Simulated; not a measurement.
# Tb2Se3: one candidate of a structure search, part 2 of 3

The task: take a trial cell of Tb2Se3 to zero force and stress.

DFT PBE, scalar-relativistic, plane waves, PAW; 4f electrons in the core of a trivalent norm-conserving potential.

### 3 A loose first relaxation

File input.yaml:

```yaml
crystal:
  lattice:
    - [4.39032325, 0.0, 0.0]
    - [-2.19516163, 3.80213147, 0.0]
    - [0.0, 0.0, 8.80478142]
  atoms:
    - { symbol: Tb, position: [0.66666667, 0.33333333, 0.5] }
    - { symbol: Tb, position: [0.0, 0.0, 0.5] }
    - { symbol: Se, position: [0.66666667, 0.33333333, 0.82810692] }
    - { symbol: Se, position: [0.66666667, 0.33333333, 0.17189308] }
    - { symbol: Se, position: [0.33333333, 0.66666667, 0.0] }
basis:
  ecutwfc: 690
kpoints:
  mp_grid: { grid: [6, 6, 2] }
hamiltonian:
  xc: pbe
  pseudopotentials:
    kind: paw
    paw: { Tb: "pseudopotentials/pbe/nc/lanthanide_3plus/Tb.nc.paw" }
scf:
  occupations: { method: gaussian, width: 0.1 }
  lower_state_search: "off"
output:
  forces: true
  stress: true
  eigenvalues: true
relax:
  adjacent_minimum: "off"
  f_tol: 0.04
  max_steps: 70
  cell: { stress_tol: 0.4 }
```

The run is started by

```bash
dft run input.yaml --threads 1 --pin off --max-ram 2560MiB --backend cpu --events-out ev --progress --plain --runs-dir out
```

Output:

```text
Warning: RAYON_NUM_THREADS=1 ignored (pool sized by the plan → 1); use --threads N
Tb: read from a norm-conserving record beside PAW files; such a site has no one-centre terms, and under a hybrid no exact exchange with its core (scaled_semilocal), whatever hamiltonian.pseudopotentials.frozen_core_exchange says
Engine: dft, x86_64-unknown-linux-gnu
Pseudopotentials: kind: paw
Pseudopotential: Tb, nc, valence charge 11, recommended cutoff 680.284656 eV (normal), <dir>
Pseudopotential: Se, paw, valence charge 16, recommended cutoff 420 eV (normal), Se.paw
Functional definition: PBE
  parameter kappa = 0.804
  parameter beta = 0.06672455060314922
  exchange = pbe_x(kappa = kappa, mu = beta*pi^2/3)
  correlation = pbe_c(beta = beta)
Crystal: 5 atoms, lattice volume = 146.975 Å³
Basis set: ecut = 690 eV, 6049 PW (Γ), exchange–correlation on 80×80×160 points (8 copies of the dense FFT grid, shifted against one another)
Bands: 42, of which v1, the nominal top of the filled ones, is band 35 counted from 1 (34 counted from 0)
Symmetry: 12 space group operations
Space group: P-6m2 (ITA 187), of the structure as read, at distance tolerance 5.3e-5 Å
k-points: 14 of 72 (time reversal used)
Non-local potential: Tb, projectors of the file, l = 0: 2, l = 1: 2, l = 2: 2, l = 3: 1
Non-local potential: Se, projectors of the file, l = 0: 2, l = 1: 2, l = 2: 3, l = 3: 1
PAW form: soft (Blöchl's): semilocal exchange-correlation on the pseudo side does not see the compensation charge
PAW one-centre angular grid: Se, 590 points (default); XC on 64 Gauss nodes
Initial density: superposition of atomic densities (chi_scale 0.1, normalization cell)
Initial wavefunctions: pseudopotential atomic-orbital guess
Functional: x = pbe(κ = 0.804, μ = 0.2195149727645171), c = pbe(β = 0.06672455060314922)
SCF iter   1: F=—  HF=-18726.639721 eV  |F-HF|=—  |Δ(HF+E_count)|=         —  Δρ=6.46e-2  dr2=5.29e1  ethr=3.10e-3  ⟨swp⟩=5.8  Hψ=2160  notcnv=0
preconditioner: auto → LDOS  [metal: Δε(μ)=0.053 eV  Ē_g=5.923 eV  σ=0.100 eV  W_gap=0.29  n_scr=36 (ndim 8)  ℏωp=15.0 eV  f_vac=0.024  D(μ)=6.62/eV (n_scr^D=48)  β→1.0]
SCF iter   2: F=—  HF=-18723.340378 eV  |F-HF|=—  |Δ(HF+E_count)|=    3.30e0  Δρ=2.82e-2  dr2=5.68e0  ethr=3.10e-3  ⟨swp⟩=3.0  Hψ=1024  notcnv=0  defer=21
SCF iter   3: F=—  HF=-18723.118624 eV  |F-HF|=—  |Δ(HF+E_count)|=   2.22e-1  Δρ=8.92e-3  dr2=4.73e-1  ethr=3.10e-3  ⟨swp⟩=2.3  Hψ=916  notcnv=0  defer=19
SCF iter   4: F=—  HF=-18723.103117 eV  |F-HF|=—  |Δ(HF+E_count)|=   1.55e-2  Δρ=4.46e-3  dr2=1.19e-1  ethr=6.76e-4  ⟨swp⟩=2.9  Hψ=1096  notcnv=0  defer=19
SCF iter   5: F=—  HF=-18723.089817 eV  |F-HF|=—  |Δ(HF+E_count)|=   1.33e-2  Δρ=2.30e-3  dr2=3.25e-2  ethr=1.70e-4  ⟨swp⟩=2.4  Hψ=943  notcnv=0  defer=18
SCF iter   6: F=—  HF=-18723.086976 eV  |F-HF|=—  |Δ(HF+E_count)|=   2.84e-3  Δρ=6.44e-4  dr2=1.81e-3  ethr=4.64e-5  ⟨swp⟩=1.8  Hψ=630  notcnv=0  defer=18
SCF iter   7: F=—  HF=-18723.086787 eV  |F-HF|=—  |Δ(HF+E_count)|=   1.88e-4  Δρ=1.88e-4  dr2=8.79e-5  ethr=2.59e-6  ⟨swp⟩=3.0  Hψ=1076  notcnv=0  defer=18
SCF iter   8: F=—  HF=-18723.086796 eV  |F-HF|=—  |Δ(HF+E_count)|=   8.94e-6  Δρ=5.30e-5  dr2=4.12e-6  ethr=1.26e-7  ⟨swp⟩=2.9  Hψ=1092  notcnv=0  defer=18
SCF iter   9: F=—  HF=-18723.086796 eV  |F-HF|=—  |Δ(HF+E_count)|=   1.82e-8  Δρ=1.95e-5  dr2=6.35e-7  ethr=5.89e-9  ⟨swp⟩=2.9  Hψ=1077  notcnv=0  defer=18
SCF iter  10: F=-18723.086796 eV  HF=-18723.086796 eV  |F-HF|=4.74e-8  |Δ(HF+E_count)|=   5.36e-8  Δρ=5.59e-6  dr2=7.12e-8  ethr=1.43e-10  ⟨swp⟩=13.0  Hψ=3008  notcnv=0
SCF 1 converged in 10 iterations: F = -18723.086796 eV  dr2 = 7.12e-8
relax step   1: F+E_penalty+E_count = -18723.08679609 eV  Δ(F+E_penalty+E_count) = +0.000e0 eV  max|allowed force component| = 1.767e0 eV/Å  Δτ_max = 0.0000 Å  P = +2.611 GPa  Ω = 146.975 Å³  (10 SCF iters, dr2 threshold 1.00e-7 eV, accepted)
Crystal: 5 atoms, lattice volume = 150.308 Å³
Basis set: ecut = 690 eV, 6251 PW (Γ), exchange–correlation on 80×80×160 points (8 copies of the dense FFT grid, shifted against one another)
Initial density: handed on by an earlier stage of this run
Initial wavefunctions: those handed on with the density
iter 1 solved again at ethr=1.68e-3 eV; its pass at ethr=3.10e-3 eV (dr2=1.18e0 eV) is discarded
SCF iter   1: F=—  HF=-18724.054463 eV  |F-HF|=—  |Δ(HF+E_count)|=         —  Δρ=1.35e-2  dr2=1.18e0  ethr=1.68e-3  ⟨swp⟩=1.4  Hψ=3271  notcnv=0
preconditioner: auto → LDOS  [metal: Δε(μ)=0.016 eV  Ē_g=6.374 eV  σ=0.100 eV  W_gap=0.09  n_scr=36 (ndim 8)  ℏωp=14.8 eV  f_vac=0.054  D(μ)=8.12/eV (n_scr^D=68)  β→1.0]
SCF iter   2: F=—  HF=-18723.899584 eV  |F-HF|=—  |Δ(HF+E_count)|=   1.55e-1  Δρ=4.22e-3  dr2=4.41e-2  ethr=1.68e-3  ⟨swp⟩=3.0  Hψ=766  notcnv=0
SCF iter   3: F=—  HF=-18723.900826 eV  |F-HF|=—  |Δ(HF+E_count)|=   1.24e-3  Δρ=2.71e-3  dr2=2.06e-2  ethr=6.30e-5  ⟨swp⟩=2.9  Hψ=1218  notcnv=0  defer=16
SCF iter   4: F=—  HF=-18723.895897 eV  |F-HF|=—  |Δ(HF+E_count)|=   4.93e-3  Δρ=7.64e-4  dr2=2.67e-3  ethr=2.94e-5  ⟨swp⟩=2.7  Hψ=998  notcnv=0  defer=17
SCF iter   5: F=—  HF=-18723.895681 eV  |F-HF|=—  |Δ(HF+E_count)|=   2.16e-4  Δρ=4.12e-4  dr2=1.29e-3  ethr=3.82e-6  ⟨swp⟩=2.5  Hψ=970  notcnv=0  defer=17
SCF iter   6: F=—  HF=-18723.895621 eV  |F-HF|=—  |Δ(HF+E_count)|=   6.09e-5  Δρ=2.20e-4  dr2=3.76e-4  ethr=1.84e-6  ⟨swp⟩=1.5  Hψ=576  notcnv=0  defer=17
SCF iter   7: F=—  HF=-18723.895633 eV  |F-HF|=—  |Δ(HF+E_count)|=   1.27e-5  Δρ=5.24e-5  dr2=1.61e-5  ethr=5.37e-7  ⟨swp⟩=1.5  Hψ=587  notcnv=0  defer=17
SCF iter   8: F=—  HF=-18723.895631 eV  |F-HF|=—  |Δ(HF+E_count)|=   1.94e-6  Δρ=2.01e-5  dr2=1.25e-6  ethr=2.30e-8  ⟨swp⟩=2.8  Hψ=1095  notcnv=0  defer=17
SCF iter   9: F=—  HF=-18723.895631 eV  |F-HF|=—  |Δ(HF+E_count)|=   1.81e-7  Δρ=1.09e-5  dr2=6.73e-7  ethr=7.14e-10  ⟨swp⟩=10.8  Hψ=2456  notcnv=0
SCF iter  10: F=-18723.895631 eV  HF=-18723.895631 eV  |F-HF|=3.21e-8  |Δ(HF+E_count)|=   6.05e-8  Δρ=3.28e-6  dr2=3.08e-8  ethr=7.14e-10  ⟨swp⟩=4.3  Hψ=1785  notcnv=0
SCF 2 converged in 10 iterations: F = -18723.895631 eV  dr2 = 3.08e-8
relax step   2: F+E_penalty+E_count = -18723.89563102 eV  Δ(F+E_penalty+E_count) = -8.088e-1 eV  max|allowed force component| = 5.804e-1 eV/Å  Δτ_max = 0.1978 Å  P = +4.295 GPa  Ω = 150.308 Å³  energy of the carried Pulay correction = -8.399e-5 eV  (10 SCF iters, dr2 threshold 5.00e-7 eV, accepted)
Crystal: 5 atoms, lattice volume = 165.582 Å³
Basis set: ecut = 690 eV, 6823 PW (Γ), exchange–correlation on 80×80×160 points (8 copies of the dense FFT grid, shifted against one another)
SCF iter   1: F=—  HF=-18724.469489 eV  |F-HF|=—  |Δ(HF+E_count)|=         —  Δρ=1.63e-2  dr2=3.53e0  ethr=3.10e-3  ⟨swp⟩=9.6  Hψ=2509  notcnv=0
preconditioner: auto → LDOS  [metal: Δε(μ)=0.002 eV  Ē_g=6.077 eV  σ=0.100 eV  W_gap=0.01  n_scr=36 (ndim 8)  ℏωp=14.1 eV  f_vac=0.088  D(μ)=8.39/eV (n_scr^D=68)  β→1.0]
SCF iter   2: F=—  HF=-18724.207912 eV  |F-HF|=—  |Δ(HF+E_count)|=   2.62e-1  Δρ=8.17e-3  dr2=1.90e-1  ethr=3.10e-3  ⟨swp⟩=2.2  Hψ=805  notcnv=0  defer=14
SCF iter   3: F=—  HF=-18724.184820 eV  |F-HF|=—  |Δ(HF+E_count)|=   2.31e-2  Δρ=3.37e-3  dr2=6.56e-2  ethr=2.71e-4  ⟨swp⟩=2.6  Hψ=823  notcnv=0  defer=21
SCF iter   4: F=—  HF=-18724.177987 eV  |F-HF|=—  |Δ(HF+E_count)|=   6.83e-3  Δρ=1.07e-3  dr2=4.36e-3  ethr=9.37e-5  ⟨swp⟩=2.5  Hψ=771  notcnv=0  defer=20
SCF iter   5: F=—  HF=-18724.177179 eV  |F-HF|=—  |Δ(HF+E_count)|=   8.08e-4  Δρ=3.47e-4  dr2=3.28e-4  ethr=6.23e-6  ⟨swp⟩=3.3  Hψ=1000  notcnv=0  defer=20
SCF iter   6: F=—  HF=-18724.177167 eV  |F-HF|=—  |Δ(HF+E_count)|=   1.19e-5  Δρ=1.12e-4  dr2=6.29e-5  ethr=4.68e-7  ⟨swp⟩=2.4  Hψ=953  notcnv=0  defer=20
SCF iter   7: F=—  HF=-18724.177160 eV  |F-HF|=—  |Δ(HF+E_count)|=   6.15e-6  Δρ=3.23e-5  dr2=4.79e-6  ethr=8.98e-8  ⟨swp⟩=2.3  Hψ=763  notcnv=0  defer=20
SCF iter   8: F=-18724.177160 eV  HF=-18724.177160 eV  |F-HF|=2.20e-7  |Δ(HF+E_count)|=   3.13e-7  Δρ=9.78e-6  dr2=2.82e-7  ethr=7.14e-10  ⟨swp⟩=10.6  Hψ=2946  notcnv=0
SCF 3 converged in 8 iterations: F = -18724.177160 eV  dr2 = 2.82e-7
relax step   3: F+E_penalty+E_count = -18724.17715996 eV  Δ(F+E_penalty+E_count) = -2.815e-1 eV  max|allowed force component| = 3.181e-1 eV/Å  Δτ_max = 0.0774 Å  P = +0.591 GPa  Ω = 165.582 Å³  energy of the carried Pulay correction = -4.460e-4 eV  (8 SCF iters, dr2 threshold 5.00e-7 eV, accepted)
[... from here on, the SCF cycles and remarks between the steps are left out ...]
relax step   4: F+E_penalty+E_count = -18724.24736941 eV  Δ(F+E_penalty+E_count) = -7.021e-2 eV  max|allowed force component| = 4.072e-2 eV/Å  Δτ_max = 0.0068 Å  P = +0.157 GPa  Ω = 172.621 Å³  energy of the carried Pulay correction = -6.012e-4 eV  (8 SCF iters, dr2 threshold 5.00e-7 eV, accepted)
relax step   5: F+E_penalty+E_count = -18724.33099803 eV  Δ(F+E_penalty+E_count) = -8.363e-2 eV  max|allowed force component| = 2.921e-1 eV/Å  Δτ_max = 0.0395 Å  P = -0.376 GPa  Ω = 177.993 Å³  energy of the carried Pulay correction = -7.152e-4 eV  (8 SCF iters, dr2 threshold 5.00e-7 eV, accepted)
relax step   6: F+E_penalty+E_count = -18724.48197642 eV  Δ(F+E_penalty+E_count) = -1.510e-1 eV  max|allowed force component| = 1.051e-1 eV/Å  Δτ_max = 0.0901 Å  P = +0.698 GPa  Ω = 182.328 Å³  energy of the carried Pulay correction = -8.045e-4 eV  (9 SCF iters, dr2 threshold 5.00e-7 eV, accepted)
relax step   7: F+E_penalty+E_count = -18724.48811677 eV  Δ(F+E_penalty+E_count) = -6.140e-3 eV  max|allowed force component| = 8.672e-2 eV/Å  Δτ_max = 0.0107 Å  P = +0.015 GPa  Ω = 183.704 Å³  energy of the carried Pulay correction = -8.324e-4 eV  (8 SCF iters, dr2 threshold 5.00e-7 eV, accepted)
relax step   8: F+E_penalty+E_count = -18724.49186718 eV  Δ(F+E_penalty+E_count) = -3.750e-3 eV  max|allowed force component| = 1.785e-2 eV/Å  Δτ_max = 0.0125 Å  P = -0.050 GPa  Ω = 186.916 Å³  energy of the carried Pulay correction = -8.966e-4 eV  (8 SCF iters, dr2 threshold 5.00e-7 eV, accepted)
relax step   9: F+E_penalty+E_count = -18724.57348379 eV  Δ(F+E_penalty+E_count) = -8.162e-2 eV  max|allowed force component| = 1.715e-2 eV/Å  Δτ_max = 0.0000 Å  P = +0.483 GPa  Ω = 186.916 Å³  stress off target by 6.40e-1 GPa  SCF on the basis re-selected at this cell (its energy is not comparable with the rows above)  (6 SCF iters)
relax step  10: F+E_penalty+E_count = -18724.58946755 eV  Δ(F+E_penalty+E_count) = -1.598e-2 eV  max|allowed force component| = 4.462e-2 eV/Å  Δτ_max = 0.0026 Å  P = +0.178 GPa  Ω = 193.073 Å³  energy of the carried Pulay correction = -1.413e-4 eV  (8 SCF iters, dr2 threshold 5.00e-7 eV, accepted)
relax step  11: F+E_penalty+E_count = -18724.59112757 eV  Δ(F+E_penalty+E_count) = -1.660e-3 eV  max|allowed force component| = 1.047e-2 eV/Å  Δτ_max = 0.0034 Å  P = -0.022 GPa  Ω = 196.144 Å³  energy of the carried Pulay correction = -2.462e-4 eV  (8 SCF iters, dr2 threshold 1.24e-7 eV, accepted)
iter 1 solved again at ethr=2.73e-8 eV; its pass at ethr=3.10e-3 eV (dr2=1.91e-5 eV) is discarded
SCF iter   1: F=—  HF=-18724.591181 eV  |F-HF|=—  |Δ(HF+E_count)|=         —  Δρ=4.64e-5  dr2=1.70e-7  ethr=2.73e-8  ⟨swp⟩=5.6  Hψ=4113  notcnv=0
preconditioner: auto → LDOS  [metal: Δε(μ)=0.052 eV  Ē_g=5.536 eV  σ=0.100 eV  W_gap=0.29  n_scr=34 (ndim 8)  ℏωp=13.0 eV  f_vac=0.121  D(μ)=8.25/eV (n_scr^D=60)  β→1.0]
SCF iter   2: F=—  HF=-18724.591474 eV  |F-HF|=—  |Δ(HF+E_count)|=   2.94e-4  Δρ=2.19e-6  dr2=1.39e-8  ethr=2.42e-10  ⟨swp⟩=3.2  Hψ=1036  notcnv=0
SCF iter   3: F=—  HF=-18724.591475 eV  |F-HF|=—  |Δ(HF+E_count)|=   8.44e-9  Δρ=1.22e-6  dr2=1.19e-8  ethr=4.57e-12  ⟨swp⟩=8.3  Hψ=2738  notcnv=0
SCF iter   4: F=-18724.591475 eV  HF=-18724.591474 eV  |F-HF|=6.47e-9  |Δ(HF+E_count)|=   9.08e-9  Δρ=5.92e-7  dr2=1.50e-9  ethr=4.57e-12  ⟨swp⟩=3.7  Hψ=2032  notcnv=0
SCF 12 converged in 4 iterations: F = -18724.591475 eV  dr2 = 1.50e-9
relax step  12: F+E_penalty+E_count = -18724.59147450 eV  Δ(F+E_penalty+E_count) = -3.469e-4 eV  max|allowed force component| = 1.050e-2 eV/Å  Δτ_max = 0.0000 Å  P = -0.019 GPa  Ω = 196.144 Å³  stress off target by 3.68e-2 GPa  SCF on the basis re-selected at this cell (its energy is not comparable with the rows above)  (4 SCF iters)
basis re-selected at this cell: Δ(F+E_penalty+E_count) = -3.469e-4 eV, ΔP = +0.003 GPa vs the last step (what re-selecting the basis moved, of the pressure what is left beyond the Pulay correction that the steps carried, after the strain that the cell walked since its last selection, with what the two solves' SCF thresholds leave and, on support functions, any second-order correction that the steps lacked; it is no measure of the basis error at this ecutwfc). This SCF's stress stands 3.68e-2 GPa from its target on what of the cell is left free (relax.cell.stress_tol is 4.00e-1 GPa) and its largest allowed force component is 1.05e-2 eV/Å (relax.f_tol is 4.00e-2 eV/Å): within both
SCF converged after 4 iterations
Free energy (F): -18724.591475 eV
Harris-Foulkes:  -18724.591474 eV  (|F-HF|=6.47e-9)
Internal energy: -18724.550202 eV  (E = F + TS)
E sigma→0 (E₀):  -18724.570838 eV
Entropy (-TS):   -0.041272 eV (-8.254 meV/atom)
Fermi energy:    4.871234 eV
--- Per-component energies (eV) ---
  E_band       = -1640.876993
  E_kinetic    = 911.393913
  E_local      = -10687.926744  (includes V_loc(G=0)·N_el)
  E_nonlocal   = -1721.032573
  E_hartree    = 4942.369029
  E_xc         = -893.480124
  E_vxc        = -681.306902  (∫ρ·V_xc dr)
  E_paw        = -5735.544788  (= ΣΔE_a)
  E_vpaw       = 653.256623  (= ΣTr[D̂ρ^β])
  E_aug_tail   = -0.000184  (compensation charges beyond the density's cutoff)
  E_ewald      = -5540.328730
  E_smearing   = -0.041272  (= −TS)
  E_closure    = -0.000000  (closes the sum)
  Σ components = -18724.591475   (vs F -18724.591475, Δ=0.00e0)
--- Forces (eV/Å), atoms counted from 1 ---
  atom   1  Tb    -0.00000000    -0.00000000     0.00000000
  atom   2  Tb     0.00000000     0.00000000    -0.00000000
  atom   3  Se    -0.00000000    -0.00000000    -0.01050237
  atom   4  Se    -0.00000000     0.00000000     0.01050237
  atom   5  Se     0.00000000     0.00000000    -0.00000000
  max |Σ_I F_I| component: 8.79e-17 eV/Å
--- Stress (GPa, compression-positive) ---
       -0.010568       0.000000      -0.000000
        0.000000      -0.010568       0.000000
       -0.000000       0.000000      -0.036755
  P = ⅓ Tr σ = -0.0193 GPa (-0.193 kbar)
--- Band table (eV; the first three rows and the last of 14) ---
  k-point 0: bands = ["-42.6846", "-42.6579", "-42.6485", "-42.6485", "-42.6419", "-42.6419", "-42.5966", "-42.5966", "-42.5960", "-42.5960", "-42.2904", "-42.0998", "-42.0998", "-42.0973", "-42.0973", "-42.0973", "-40.3420", "-19.0634", "-18.9826", "-18.9826", "-17.3154", "-17.1836", "-17.1836", "-8.3722", "-6.3528", "-6.1942", "0.3127", "2.3492", "2.3492", "2.8610", "3.2598", "3.2598", "4.0650", "4.7440", "4.7440", "6.0810", "6.1226", "6.1226", "6.4371", "6.5395", "6.5395", "6.8578"]
  k-point 1: bands = ["-42.6822", "-42.6604", "-42.6486", "-42.6486", "-42.6419", "-42.6419", "-42.5966", "-42.5966", "-42.5960", "-42.5960", "-42.2904", "-42.0998", "-42.0998", "-42.0973", "-42.0973", "-42.0973", "-40.3419", "-19.0635", "-18.9826", "-18.9826", "-17.3167", "-17.1836", "-17.1836", "-8.0707", "-6.9414", "-6.1260", "1.8239", "2.1192", "2.1192", "2.4851", "3.8026", "3.8783", "3.8783", "4.4346", "4.4346", "4.6457", "6.2193", "6.2193", "6.5465", "6.5465", "6.7625", "6.8266"]
  k-point 2: bands = ["-42.6846", "-42.6579", "-42.6485", "-42.6485", "-42.6419", "-42.6419", "-42.5966", "-42.5966", "-42.5960", "-42.5960", "-42.2898", "-42.0998", "-42.0998", "-42.0973", "-42.0973", "-42.0973", "-40.3428", "-19.0621", "-18.9895", "-18.9680", "-17.3171", "-17.2011", "-17.1740", "-8.3355", "-6.3461", "-6.2524", "0.3110", "2.2522", "2.3680", "2.9574", "3.0984", "3.2034", "4.3211", "4.6710", "4.8990", "5.5550", "5.8766", "5.9573", "6.5933", "6.6417", "6.8327", "6.9729"]
  k-point 13: bands = ["-42.6822", "-42.6603", "-42.6486", "-42.6486", "-42.6419", "-42.6419", "-42.5966", "-42.5966", "-42.5960", "-42.5960", "-42.2879", "-42.0998", "-42.0998", "-42.0973", "-42.0973", "-42.0973", "-40.3456", "-19.0574", "-19.0259", "-18.8994", "-17.3244", "-17.2807", "-17.1262", "-7.8405", "-6.9054", "-6.4709", "1.5256", "1.7213", "2.4117", "2.6948", "3.1907", "3.9458", "4.3270", "4.4374", "5.1206", "5.1390", "5.2735", "5.4263", "6.0534", "6.6548", "6.9852", "7.6566"]
--- Relaxed structure (10 steps of the walk, 10 accepted, 2 SCFs on fresh bases) ---
  F+E_penalty+E_count = -18724.59147450 eV   max|allowed force component| = 1.050e-2 eV/Å   (the final SCF, on the basis selected at the relaxed cell)
  cell:  # Å, volume = 196.1442 Å³
    - [5.405066427893539, 3.553971522558045e-9, -9.067824182105151e-18]
    - [-2.7025332170245986, 4.68092483392123, 4.533912096216106e-18]
    - [-1.8185496894641244e-17, 5.9445190650693786e-33, 7.752519088588713]
  atoms:
    - { symbol: Tb, position: [0.6666666666666667, 0.3333333333333333, 0.5] }
    - { symbol: Tb, position: [1.3322676204512008e-17, -2.2204460616580235e-17, 0.5] }
    - { symbol: Se, position: [0.6666666666666667, 0.3333333333333333, 0.8284877085984064] }
    - { symbol: Se, position: [0.6666666666666667, 0.3333333333333333, 0.17151229140159344] }
    - { symbol: Se, position: [0.3333333333333333, 0.6666666666666666, -2.3642474149825883e-19] }
```

It took 6.6 min on 1 thread of Intel Xeon at 2.50GHz (Skylake/Cascade Lake), shared host; peak memory 0.59 GiB.

The steps of the relaxation:

```
step  E - E(step 1) (eV/cell)  largest force component (eV/Å)  pressure (GPa)  volume (Å³)
   1                   0.0000                          1.7667            2.61       146.97
   2                  -0.8088                          0.5804            4.30       150.31
   3                  -1.0904                          0.3181            0.59       165.58
   4                  -1.1606                          0.0407            0.16       172.62
   5                  -1.2442                          0.2921           -0.38       177.99
   6                  -1.3952                          0.1051            0.70       182.33
   7                  -1.4013                          0.0867            0.02       183.70
   8                  -1.4051                          0.0178           -0.05       186.92
   9                  -1.4867                          0.0172            0.48       186.92
  10                  -1.5027                          0.0446            0.18       193.07
  11                  -1.5043                          0.0105           -0.02       196.14
  12                  -1.5047                          0.0105           -0.02       196.14
```

Step 1 is the start. Steps 9, 12 each repeat the geometry before them on a plane-wave basis chosen anew, so the energy can jump there without any move.

|  | before | after | change |
| --- | --- | --- | --- |
| a (Å) | 4.390 | 5.405 | +23.1 % |
| b (Å) | 4.390 | 5.405 | +23.1 % |
| c (Å) | 8.805 | 7.753 | -12.0 % |
| volume (Å³/atom) | 29.39 | 39.23 | +33.5 % |
| shortest distance (Å) | 2.535 | 2.547 | +0.5 % |
| space group (0.01 Å) | P-6m2 | P-6m2 | same |

Forces and stress were held to the start's 12 operations: a distortion of lower symmetry was not tested.

[end of part 2 of 3]
